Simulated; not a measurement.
**TiBiTe3: a trial structure relaxed**

Aim: relax a trial structure of TiBiTe3 and see where it ends.

Computed with an electronic-structure code (DFT PBE, scalar-relativistic, plane waves, PAW, unless a step's input says otherwise).

### Step 1. The system as given

The structure is tetragonal, space group P4/mmm (No. 123). Conventional cell: a = 5.510 Å, b = 5.510 Å, c = 11.846 Å, α = 90.00°, β = 90.00°, γ = 90.00°. Ti (site symmetry 4mm) has 1 Te at 2.04 Å as nearest neighbours. Bi (site symmetry mmm) is surrounded by 4 Te at 2.75 Å. Te (site symmetry 4/mmm) is surrounded by 2 Te at 2.18 Å and 4 Bi at 2.75 Å. Around Te (site symmetry 4/mmm) lie 2 Ti at 2.04 Å and 4 Bi at 2.75 Å. Around Te (site symmetry 4/mmm) lie 6 Te at 3.75 to 3.90 Å. Around Te (site symmetry 4mm) lie 1 Te at 2.18 Å. Te (site symmetry 4/mmm) has 2 Ti at 3.88 Å and 4 Te at 3.90 Å as nearest neighbours.

Structure file:

```cif
data_structure
_symmetry_space_group_name_H-M 'P4/mmm'
_symmetry_Int_Tables_number 123
_cell_length_a 5.5097
_cell_length_b 5.5097
_cell_length_c 11.8459
_cell_angle_alpha 90.000
_cell_angle_beta 90.000
_cell_angle_gamma 90.000
_cell_volume 359.60
loop_
_atom_site_label
_atom_site_type_symbol
_atom_site_symmetry_multiplicity
_atom_site_Wyckoff_symbol
_atom_site_fract_x
_atom_site_fract_y
_atom_site_fract_z
_atom_site_occupancy
Ti1 Ti 2 h 0.50000 0.50000 0.17234 1
Bi1 Bi 2 f 0.00000 0.50000 0.00000 1
Te1 Te 1 a 0.00000 0.00000 0.00000 1
Te2 Te 1 c 0.50000 0.50000 0.00000 1
Te3 Te 1 b 0.00000 0.00000 0.50000 1
Te4 Te 2 g 0.00000 0.00000 0.81634 1
Te5 Te 1 d 0.50000 0.50000 0.50000 1
```

A structure generator made this guess: random cell by space group and Wyckoff sites (P4/mmm, No. 123). Lengths come from tabulated atomic sizes and are only a guess.

### Step 2. Probe: one point on a coarse mesh

Contents of input.yaml:

```yaml
crystal:
  lattice:
    - [5.50967975, 0.0, 0.0]
    - [0.0, 5.50967975, 0.0]
    - [0.0, 0.0, 11.84585951]
  atoms:
    - { symbol: Ti, position: [0.5, 0.5, 0.1723398] }
    - { symbol: Ti, position: [0.5, 0.5, 0.8276602] }
    - { symbol: Bi, position: [0.0, 0.5, 0.0] }
    - { symbol: Bi, position: [0.5, 0.0, 0.0] }
    - { symbol: Te, position: [0.0, 0.0, 0.0] }
    - { symbol: Te, position: [0.5, 0.5, 0.0] }
    - { symbol: Te, position: [0.0, 0.0, 0.5] }
    - { symbol: Te, position: [0.0, 0.0, 0.81634475] }
    - { symbol: Te, position: [0.0, 0.0, 0.18365525] }
    - { symbol: Te, position: [0.5, 0.5, 0.5] }
basis:
  ecutwfc: 420
kpoints:
  mp_grid: { grid: [4, 4, 2] }
hamiltonian:
  xc: pbe
scf:
  occupations: { method: gaussian, width: 0.1 }
  lower_state_search: "off"
output:
  forces: true
  stress: true
  eigenvalues: true
```

Started as:

```sh
dft run input.yaml --threads 1 --pin off --max-ram 2560MiB --backend cpu --events-out ev --progress --plain --runs-dir out
```

The log of the run (excerpt; [...] marks lines left out):

```text
Warning: RAYON_NUM_THREADS=1 ignored (pool sized by the plan → 1); use --threads N
[...]
Pseudopotentials: kind: paw
Pseudopotential: Ti, paw, valence charge 12, recommended cutoff 420 eV (normal), Ti.paw
Pseudopotential: Bi, paw, valence charge 15, recommended cutoff 420 eV (normal), Bi.paw
Pseudopotential: Te, paw, valence charge 16, recommended cutoff 420 eV (normal), Te.paw
Functional definition: PBE
[...]
Crystal: 10 atoms, lattice volume = 359.600 Å³
Basis set: ecut = 420 eV, 7011 PW (Γ), exchange–correlation on 80×80×160 points (8 copies of the dense FFT grid, shifted against one another)
Bands: 90, of which v1, the nominal top of the filled ones, is band 75 counted from 1 (74 counted from 0)
Symmetry: 16 space group operations
Space group: P4/mmm (ITA 123), of the structure as read, at distance tolerance 7.1e-5 Å
k-points: 12 of 32
[...]
SCF iter   1: F=—  HF=-71647.294617 eV  |F-HF|=—  |Δ(HF+E_count)|=         —  Δρ=1.75e-2  dr2=6.59e0  ethr=1.77e-3  ⟨swp⟩=8.4  Hψ=4619  notcnv=0
[...]
SCF iter  11: F=-71646.942803 eV  HF=-71646.942803 eV  |F-HF|=3.77e-8  |Δ(HF+E_count)|=   7.57e-9  Δρ=2.44e-6  dr2=4.37e-8  ethr=6.67e-11  ⟨swp⟩=13.0  Hψ=4856  notcnv=0
[...]
SCF converged after 11 iterations
Free energy (F): -71646.942803 eV
[...]
E sigma→0 (E₀):  -71646.907524 eV
Entropy (-TS):   -0.070557 eV (-7.056 meV/atom)
Fermi energy:    7.594800 eV
[...]
--- Forces (eV/Å), atoms counted from 1 ---
  atom   1  Ti     0.00000000     0.00000000    15.19495596
  atom   2  Ti     0.00000000     0.00000000   -15.19495596
  atom   3  Bi     0.00000000     0.00000000     0.00000000
  atom   4  Bi     0.00000000    -0.00000000     0.00000000
  atom   5  Te    -0.00000000     0.00000000     0.00000000
  atom   6  Te     0.00000000     0.00000000     0.00000000
  atom   7  Te    -0.00000000     0.00000000     0.00000000
  atom   8  Te     0.00000000     0.00000000   -17.35675789
[...]
--- Stress (GPa, compression-positive) ---
       10.308230       0.000000       0.000000
        0.000000      10.308230       0.000000
        0.000000       0.000000      56.900092
  P = ⅓ Tr σ = 25.8389 GPa (258.389 kbar)
--- Band table (eV; the first three rows and the last of 12) ---
[...]
```

Run time: 50 s. Hardware: 1 thread of Intel Xeon at 2.50GHz (Skylake/Cascade Lake), shared host; peak memory 0.77 GiB.

From the probe: pressure 25.8 GPa, largest force 17.36 eV/Å, gap on this mesh none (metal). A guess like this is first relaxed loosely on the coarse mesh.

### Step 3. Coarse relaxation

input.yaml: that of step 2 with these lines changed.

```diff
@@ -29 +29,6 @@
   eigenvalues: true
+relax:
+  adjacent_minimum: "off"
+  f_tol: 0.04
+  max_steps: 70
+  cell: { stress_tol: 0.4 }
```

Started as:

```sh
dft run input.yaml --threads 1 --pin off --max-ram 2560MiB --backend cpu --events-out ev --progress --plain --runs-dir out
```

The log of the run:

```text
Warning: RAYON_NUM_THREADS=1 ignored (pool sized by the plan → 1); use --threads N
Engine: dft, x86_64-unknown-linux-gnu
[... 5 set-up lines as earlier in the session ...]
  parameter kappa = 0.804
  parameter beta = 0.06672455060314922
  exchange = pbe_x(kappa = kappa, mu = beta*pi^2/3)
  correlation = pbe_c(beta = beta)
Crystal: 10 atoms, lattice volume = 359.600 Å³
Basis set: ecut = 420 eV, 7011 PW (Γ), exchange–correlation on 80×80×160 points (8 copies of the dense FFT grid, shifted against one another)
Bands: 90, of which v1, the nominal top of the filled ones, is band 75 counted from 1 (74 counted from 0)
[... 2 set-up lines as earlier in the session ...]
k-points: 12 of 32
Non-local potential: Ti, projectors of the file, l = 0: 3, l = 1: 2, l = 2: 3, l = 3: 1
Non-local potential: Bi, projectors of the file, l = 0: 2, l = 1: 2, l = 2: 2, l = 3: 2
Non-local potential: Te, projectors of the file, l = 0: 2, l = 1: 2, l = 2: 2, l = 3: 2
PAW form: soft (Blöchl's): semilocal exchange-correlation on the pseudo side does not see the compensation charge
PAW one-centre angular grid: Ti, 590 points (default); XC on 64 Gauss nodes
PAW one-centre angular grid: Bi, 590 points (default); XC on 64 Gauss nodes
PAW one-centre angular grid: Te, 590 points (default); XC on 64 Gauss nodes
Initial density: superposition of atomic densities (neutral atoms: chi_scale 0, normalization atom), corrected by the library's trained network
Initial wavefunctions: pseudopotential atomic-orbital guess
Functional: x = pbe(κ = 0.804, μ = 0.2195149727645171), c = pbe(β = 0.06672455060314922)
SCF iter   1: F=—  HF=-71647.294617 eV  |F-HF|=—  |Δ(HF+E_count)|=         —  Δρ=1.75e-2  dr2=6.59e0  ethr=1.77e-3  ⟨swp⟩=8.4  Hψ=4619  notcnv=0
preconditioner: auto → LDOS  [metal: Δε(μ)=0.081 eV  Ē_g=6.662 eV  σ=0.100 eV  W_gap=0.43  n_scr=76 (ndim 8)  ℏωp=14.1 eV  f_vac=0.168  D(μ)=11.43/eV (n_scr^D=76)  β→1.0]
SCF iter   2: F=—  HF=-71647.024484 eV  |F-HF|=—  |Δ(HF+E_count)|=   2.70e-1  Δρ=9.50e-3  dr2=4.59e-1  ethr=1.77e-3  ⟨swp⟩=2.8  Hψ=1405  notcnv=0  defer=59
SCF iter   3: F=—  HF=-71646.973137 eV  |F-HF|=—  |Δ(HF+E_count)|=   5.13e-2  Δρ=4.44e-3  dr2=1.89e-1  ethr=3.06e-4  ⟨swp⟩=2.0  Hψ=2040  notcnv=0  defer=59
SCF iter   4: F=—  HF=-71646.944649 eV  |F-HF|=—  |Δ(HF+E_count)|=   2.85e-2  Δρ=1.04e-3  dr2=2.96e-2  ethr=1.26e-4  ⟨swp⟩=1.9  Hψ=1141  notcnv=0  defer=52
SCF iter   5: F=—  HF=-71646.943157 eV  |F-HF|=—  |Δ(HF+E_count)|=   1.49e-3  Δρ=4.51e-4  dr2=5.59e-3  ethr=1.97e-5  ⟨swp⟩=1.2  Hψ=1202  notcnv=0  defer=52
SCF iter   6: F=—  HF=-71646.943341 eV  |F-HF|=—  |Δ(HF+E_count)|=   1.83e-4  Δρ=6.47e-4  dr2=8.21e-3  ethr=3.72e-6  ⟨swp⟩=2.0  Hψ=1275  notcnv=0  defer=52
SCF iter   7: F=—  HF=-71646.943093 eV  |F-HF|=—  |Δ(HF+E_count)|=   2.48e-4  Δρ=3.76e-4  dr2=2.61e-3  ethr=3.72e-6  ⟨swp⟩=1.0  Hψ=1021  notcnv=0  defer=52
SCF iter   8: F=—  HF=-71646.942976 eV  |F-HF|=—  |Δ(HF+E_count)|=   1.17e-4  Δρ=8.27e-5  dr2=6.22e-5  ethr=1.74e-6  ⟨swp⟩=1.2  Hψ=1023  notcnv=0  defer=52
SCF iter   9: F=—  HF=-71646.942803 eV  |F-HF|=—  |Δ(HF+E_count)|=   1.73e-4  Δρ=2.00e-5  dr2=1.32e-5  ethr=4.15e-8  ⟨swp⟩=2.0  Hψ=1236  notcnv=0  defer=52
SCF iter  10: F=—  HF=-71646.942803 eV  |F-HF|=—  |Δ(HF+E_count)|=   4.26e-7  Δρ=6.54e-6  dr2=5.84e-7  ethr=8.81e-9  ⟨swp⟩=1.2  Hψ=1023  notcnv=0  defer=52
SCF iter  11: F=-71646.942803 eV  HF=-71646.942803 eV  |F-HF|=3.76e-8  |Δ(HF+E_count)|=   7.65e-9  Δρ=2.44e-6  dr2=4.36e-8  ethr=6.67e-11  ⟨swp⟩=13.1  Hψ=4859  notcnv=0
SCF 1 converged in 11 iterations: F = -71646.942803 eV  dr2 = 4.36e-8
relax step   1: F+E_penalty+E_count = -71646.94280252 eV  Δ(F+E_penalty+E_count) = +0.000e0 eV  max|allowed force component| = 1.736e1 eV/Å  Δτ_max = 0.0000 Å  P = +25.839 GPa  Ω = 359.600 Å³  (11 SCF iters, dr2 threshold 1.00e-7 eV, accepted)
[... from here on, the SCF cycles and remarks between the steps are left out ...]
relax step   2: F+E_penalty+E_count = -71657.53024121 eV  Δ(F+E_penalty+E_count) = -1.059e1 eV  max|allowed force component| = 7.419e0 eV/Å  Δτ_max = 0.1963 Å  P = +11.804 GPa  Ω = 374.830 Å³  energy of the carried Pulay correction = -2.806e-3 eV  (8 SCF iters, dr2 threshold 1.00e-6 eV, accepted)
relax step   3: F+E_penalty+E_count = -71661.36603821 eV  Δ(F+E_penalty+E_count) = -3.836e0 eV  max|allowed force component| = 3.694e0 eV/Å  Δτ_max = 0.1642 Å  P = +3.415 GPa  Ω = 414.354 Å³  energy of the carried Pulay correction = -9.575e-3 eV  (10 SCF iters, dr2 threshold 1.00e-6 eV, accepted)
relax step   4: F+E_penalty+E_count = -71662.96752910 eV  Δ(F+E_penalty+E_count) = -1.601e0 eV  max|allowed force component| = 2.230e0 eV/Å  Δτ_max = 0.2000 Å  P = +2.116 GPa  Ω = 402.110 Å³  energy of the carried Pulay correction = -7.553e-3 eV  (9 SCF iters, dr2 threshold 1.00e-6 eV, accepted)
relax step   5: F+E_penalty+E_count = -71664.09517449 eV  Δ(F+E_penalty+E_count) = -1.128e0 eV  max|allowed force component| = 1.498e0 eV/Å  Δτ_max = 0.2000 Å  P = +2.210 GPa  Ω = 391.051 Å³  energy of the carried Pulay correction = -5.670e-3 eV  (8 SCF iters, dr2 threshold 1.00e-6 eV, accepted)
relax step   6: F+E_penalty+E_count = -71664.77615792 eV  Δ(F+E_penalty+E_count) = -6.810e-1 eV  max|allowed force component| = 9.301e-1 eV/Å  Δτ_max = 0.2000 Å  P = -0.060 GPa  Ω = 419.033 Å³  energy of the carried Pulay correction = -1.033e-2 eV  (9 SCF iters, dr2 threshold 1.00e-6 eV, accepted)
relax step   7: F+E_penalty+E_count = -71664.46102077 eV  Δ(F+E_penalty+E_count) = +3.151e-1 eV  max|allowed force component| = 1.461e0 eV/Å  Δτ_max = 0.1948 Å  P = +2.262 GPa  Ω = 408.089 Å³  energy of the carried Pulay correction = -8.548e-3 eV  (10 SCF iters, dr2 threshold 1.00e-6 eV, rejected (line search))
relax step   8: F+E_penalty+E_count = -71664.90432131 eV  Δ(F+E_penalty+E_count) = -1.282e-1 eV  max|allowed force component| = 4.028e-1 eV/Å  Δτ_max = 0.0822 Å  P = +0.008 GPa  Ω = 418.872 Å³  energy of the carried Pulay correction = -1.031e-2 eV  (12 SCF iters, accepted)
relax step   9: F+E_penalty+E_count = -71664.94113384 eV  Δ(F+E_penalty+E_count) = -3.681e-2 eV  max|allowed force component| = 9.927e-2 eV/Å  Δτ_max = 0.0691 Å  P = +0.039 GPa  Ω = 415.746 Å³  energy of the carried Pulay correction = -9.801e-3 eV  (8 SCF iters, dr2 threshold 1.00e-6 eV, accepted)
relax step  10: F+E_penalty+E_count = -71664.94334233 eV  Δ(F+E_penalty+E_count) = -2.208e-3 eV  max|allowed force component| = 1.068e-2 eV/Å  Δτ_max = 0.0104 Å  P = +0.002 GPa  Ω = 417.218 Å³  energy of the carried Pulay correction = -1.004e-2 eV  (7 SCF iters, dr2 threshold 6.16e-7 eV, accepted)
relax step  11: F+E_penalty+E_count = -71664.95903098 eV  Δ(F+E_penalty+E_count) = -1.569e-2 eV  max|allowed force component| = 1.095e-2 eV/Å  Δτ_max = 0.0000 Å  P = +0.073 GPa  Ω = 417.218 Å³  stress off target by 8.89e-2 GPa  SCF on the basis re-selected at this cell (its energy is not comparable with the rows above)  (8 SCF iters)
basis re-selected at this cell: Δ(F+E_penalty+E_count) = -1.569e-2 eV, ΔP = +0.071 GPa vs the last step (what re-selecting the basis moved, of the pressure what is left beyond the Pulay correction that the steps carried, after the strain that the cell walked since its last selection, with what the two solves' SCF thresholds leave and, on support functions, any second-order correction that the steps lacked; it is no measure of the basis error at this ecutwfc). The dense FFT grid was sized anew with the basis: this SCF ran on 45×45×80 points, the steps before it on 40×40×80, so part of this shift can come from that change (see relax.cell in the input reference). This SCF's stress stands 8.89e-2 GPa from its target on what of the cell is left free (relax.cell.stress_tol is 4.00e-1 GPa) and its largest allowed force component is 1.10e-2 eV/Å (relax.f_tol is 4.00e-2 eV/Å): within both
SCF converged after 8 iterations
Free energy (F): -71664.959031 eV
Harris-Foulkes:  -71664.959031 eV  (|F-HF|=7.13e-10)
Internal energy: -71664.826690 eV  (E = F + TS)
E sigma→0 (E₀):  -71664.892860 eV
Entropy (-TS):   -0.132341 eV (-13.234 meV/atom)
Fermi energy:    5.976417 eV
--- Per-component energies (eV) ---
  E_band       = -2674.251749
  E_kinetic    = 2219.743918
  E_local      = -17594.505487  (includes V_loc(G=0)·N_el)
  E_nonlocal   = -715.426993
  E_hartree    = 8877.774864
  E_xc         = -1232.912502
  E_vxc        = -1142.863320  (∫ρ·V_xc dr)
  E_paw        = -51397.862353  (= ΣΔE_a)
  E_vpaw       = -3196.746857  (= ΣTr[D̂ρ^β])
  E_aug_tail   = -0.001739  (compensation charges beyond the density's cutoff)
  E_ewald      = -11821.636398
  E_smearing   = -0.132341  (= −TS)
  E_closure    = -0.000000  (closes the sum)
  Σ components = -71664.959031   (vs F -71664.959031, Δ=0.00e0)
--- Forces (eV/Å), atoms counted from 1 ---
  atom   1  Ti     0.00000000     0.00000000    -0.00052740
  atom   2  Ti    -0.00000000     0.00000000     0.00052740
  atom   3  Bi     0.00000000     0.00000000     0.00000000
  atom   4  Bi     0.00000000    -0.00000000     0.00000000
  atom   5  Te     0.00000000    -0.00000000     0.00000000
  atom   6  Te     0.00000000    -0.00000000     0.00000000
  atom   7  Te    -0.00000000    -0.00000000     0.00000000
  atom   8  Te     0.00000000     0.00000000    -0.01095193
  atom   9  Te    -0.00000000     0.00000000     0.01095193
  atom  10  Te    -0.00000000    -0.00000000     0.00000000
  max |Σ_I F_I| component: 1.65e-26 eV/Å
--- Stress (GPa, compression-positive) ---
        0.088921       0.000000      -0.000000
        0.000000       0.088921      -0.000000
       -0.000000      -0.000000       0.041125
  P = ⅓ Tr σ = 0.0730 GPa (0.730 kbar)
--- Band table (eV; the first three rows and the last of 12) ---
  k-point 0: bands = ["-52.0611", "-52.0611", "-31.7399", "-31.7300", "-31.6436", "-31.6436", "-31.6394", "-31.2100", "-31.2008", "-31.1943", "-31.1842", "-31.1842", "-30.7156", "-30.6716", "-30.6375", "-30.6375", "-30.6331", "-30.6331", "-30.5640", "-30.5640", "-30.5634", "-30.5634", "-30.4169", "-30.4044", "-30.4044", "-30.3939", "-30.3829", "-30.3822", "-30.3670", "-30.3670", "-30.3138", "-30.3132", "-28.3972", "-28.3972", "-28.3967", "-28.3967", "-28.1953", "-28.1843", "-17.1535", "-17.1195", "-17.1099", "-17.0824", "-17.0115", "-17.0115", "-16.9962", "-16.9905", "-16.9905", "-16.9762", "-7.6809", "-6.0504", "-5.3785", "-4.9644", "-4.6094", "-4.3995", "-2.9938", "-2.1293", "0.1122", "0.1122", "0.5811", "1.4671", "2.1138", "2.1138", "3.2177", "3.5610", "3.5610", "4.3196", "4.3196", "4.8035", "4.8035", "5.0764", "5.1479", "5.5932", "5.7023", "5.8553", "5.8553", "5.9934", "5.9998", "6.0216", "6.0307", "6.1632", "6.1632", "6.4797", "6.7701", "6.7701", "6.8065", "7.4823", "8.9573", "9.2233", "9.2233", "9.8443"]
[... 3 lines left out ...]
--- Relaxed structure (10 steps of the walk, 9 accepted, 1 SCFs on fresh bases) ---
  F+E_penalty+E_count = -71664.95903098 eV   max|allowed force component| = 1.095e-2 eV/Å   (the final SCF, on the basis selected at the relaxed cell)
  cell:  # Å, volume = 417.2177 Å³
    - [6.0745722279924115, -2.8351802796232667e-33, 0.0]
    - [-2.8351802796232667e-33, 6.0745722279924115, 0.0]
    - [0.0, 0.0, 11.306582681179643]
  atoms:
    - { symbol: Ti, position: [0.5, 0.5, 0.2555151364948892] }
    - { symbol: Ti, position: [0.5, 0.5, 0.7444848635051109] }
    - { symbol: Bi, position: [-4.2503968421161866e-33, 0.5, -2.343061353395109e-19] }
    - { symbol: Bi, position: [0.5, 4.619240192699998e-34, -2.343061353395109e-19] }
    - { symbol: Te, position: [1.62163046734036e-33, 1.8173473584605971e-34, -2.343061353395109e-19] }
    - { symbol: Te, position: [0.5, 0.5, -2.343061353395109e-19] }
    - { symbol: Te, position: [7.824963341620834e-34, -9.797664188003258e-35, 0.5000000000000001] }
    - { symbol: Te, position: [2.2289009705804653e-34, -9.783583037977382e-35, 0.7413353302201187] }
    - { symbol: Te, position: [2.2396538487820418e-34, -9.812598741061003e-35, 0.25866466977988156] }
    - { symbol: Te, position: [0.5, 0.5, 0.5000000000000001] }
```

It took 10 min on 1 thread of Intel Xeon at 2.50GHz (Skylake/Cascade Lake), shared host; peak memory 0.88 GiB.

Relaxation path:

| step | E - E(step 1) (eV/cell) | largest force component (eV/Å) | pressure (GPa) | volume (Å³) |
| --- | --- | --- | --- | --- |
| 1 | 0.0000 | 17.3568 | 25.84 | 359.60 |
| 2 | -10.5874 | 7.4193 | 11.80 | 374.83 |
| 3 | -14.4232 | 3.6936 | 3.42 | 414.35 |
| 4 | -16.0247 | 2.2303 | 2.12 | 402.11 |
| 5 | -17.1524 | 1.4985 | 2.21 | 391.05 |
| 6 | -17.8334 | 0.9301 | -0.06 | 419.03 |
| 7 | -17.5182 | 1.4605 | 2.26 | 408.09 |
| 8 | -17.9615 | 0.4028 | 0.01 | 418.87 |
| 9 | -17.9983 | 0.0993 | 0.04 | 415.75 |
| 10 | -18.0005 | 0.0107 | 0.00 | 417.22 |
| 11 | -18.0162 | 0.0110 | 0.07 | 417.22 |

Step 1 is the start. Step 11 repeats the geometry before it on a plane-wave basis chosen anew for that cell, so its energy need not be comparable with the rows above. Step 7 was tried and not accepted.

|  | before | after | change |
| --- | --- | --- | --- |
| a (Å) | 5.510 | 6.075 | +10.3 % |
| b (Å) | 5.510 | 6.075 | +10.3 % |
| c (Å) | 11.846 | 11.307 | -4.6 % |
| volume (Å³/atom) | 35.96 | 41.72 | +16.0 % |
| shortest distance (Å) | 2.042 | 2.729 | +33.7 % |
| space group (0.01 Å) | P4/mmm | P4/mmm | same |

Forces and stress were held to the start's 16 operations: a distortion of lower symmetry was not tested.

### Step 4. Spin check on a coarse mesh

Contents of input.yaml:

```yaml
crystal:
  lattice:
    - [6.074572228, 0.0, 0.0]
    - [0.0, 6.074572228, 0.0]
    - [0.0, 0.0, 11.3065826812]
  atoms:
    - { symbol: Ti, position: [0.5, 0.5, 0.2555151365], spin: 1.0 }
    - { symbol: Ti, position: [0.5, 0.5, 0.7444848635], spin: 1.0 }
    - { symbol: Bi, position: [0.0, 0.5, 0.0] }
    - { symbol: Bi, position: [0.5, 0.0, 0.0] }
    - { symbol: Te, position: [0.0, 0.0, 0.0] }
    - { symbol: Te, position: [0.5, 0.5, 0.0] }
    - { symbol: Te, position: [0.0, 0.0, 0.5] }
    - { symbol: Te, position: [0.0, 0.0, 0.7413353302] }
    - { symbol: Te, position: [0.0, 0.0, 0.2586646698] }
    - { symbol: Te, position: [0.5, 0.5, 0.5] }
basis:
  ecutwfc: 420
kpoints:
  mp_grid: { grid: [4, 4, 2] }
hamiltonian:
  xc: pbe
scf:
  occupations: { method: gaussian, width: 0.1 }
  lower_state_search: "off"
output:
  forces: true
  stress: true
  eigenvalues: true
  populations: true
magnetization:
  spin_polarized: true
```

Started as:

```sh
dft run input.yaml --threads 1 --pin off --max-ram 2560MiB --backend cpu --events-out ev --progress --plain --runs-dir out
```

The log of the run (excerpt; [...] marks lines left out):

```text
[...]
SCF converged after 32 iterations
Magnetization: 4.5829 μB (77.2915 up, 72.7085 down)
Absolute magnetization: 6.0190 μB (∫|ρ↑−ρ↓|, with the PAW one-centre terms)
Spin contamination: 0.4918 ħ² per cell (⟨S²⟩ above its minimum at these occupations)
[...]
Free energy (F): -71665.925121 eV
[...]
E sigma→0 (E₀):  -71665.890354 eV
Entropy (-TS):   -0.069534 eV (-6.953 meV/atom)
Fermi energy:    5.907351 eV
[...]
--- Forces (eV/Å), atoms counted from 1 ---
  atom   1  Ti    -0.00000000     0.00000000     0.33768864
  atom   2  Ti    -0.00000000     0.00000000    -0.33768864
  atom   3  Bi     0.00000000    -0.00000000     0.00000000
  atom   4  Bi     0.00000000     0.00000000     0.00000000
  atom   5  Te     0.00000000     0.00000000     0.00000000
  atom   6  Te     0.00000000     0.00000000     0.00000000
  atom   7  Te     0.00000000     0.00000000     0.00000000
  atom   8  Te     0.00000000     0.00000000     0.09599234
[...]
--- Stress (GPa, compression-positive) ---
        0.379893       0.000000       0.000000
        0.000000       0.379893       0.000000
        0.000000       0.000000       1.551848
  P = ⅓ Tr σ = 0.7705 GPa (7.705 kbar)
--- Band table (eV; the first three rows and the last of 24) ---
[...]
--- Löwdin populations: 10 sites ---
  site symbol       q [e]    m [muB]
     0     Ti     11.2446     2.1611
     1     Ti     11.2446     2.1611
     2     Bi     15.0484    -0.1858
     3     Bi     15.0484    -0.1858
     4     Te     15.8435     0.0469
     5     Te     16.0943    -0.0544
     6     Te     15.9127     0.8094
     7     Te     16.2788     0.0557
     8     Te     16.2788     0.0557
     9     Te     16.4410    -0.3749
  spilling = 0.003766 (of n_electrons = 150.000000)
```

It took 4.8 min on 1 thread of Intel Xeon at 2.50GHz (Skylake/Cascade Lake), shared host; peak memory 1.2 GiB.

Site by site:

| atom | moment in the atom's sphere (μB) | Löwdin electrons |
| --- | --- | --- |
| Ti1 | 1.63 | 11.24 |
| Ti2 | 1.63 | 11.24 |
| Bi3 | -0.08 | 15.05 |
| Bi4 | -0.08 | 15.05 |
| Te5 | 0.03 | 15.84 |
| Te6 | -0.03 | 16.09 |
| Te7 | 0.38 | 15.91 |
| Te8 | 0.02 | 16.28 |
| Te9 | 0.02 | 16.28 |
| Te10 | -0.17 | 16.44 |

The Löwdin counts miss 0.56 of the 150 electrons, which the atomic orbitals do not span, so they are no charges.

The same cell is solved with trial moments on Ti. The largest site moment that stays is 1.63 μB and the cell's total 4.58 μB. The workflow keeps spin only above 0.25 μB on a site, so spin is kept from here on.

(Part 1 of 2 ends here.)
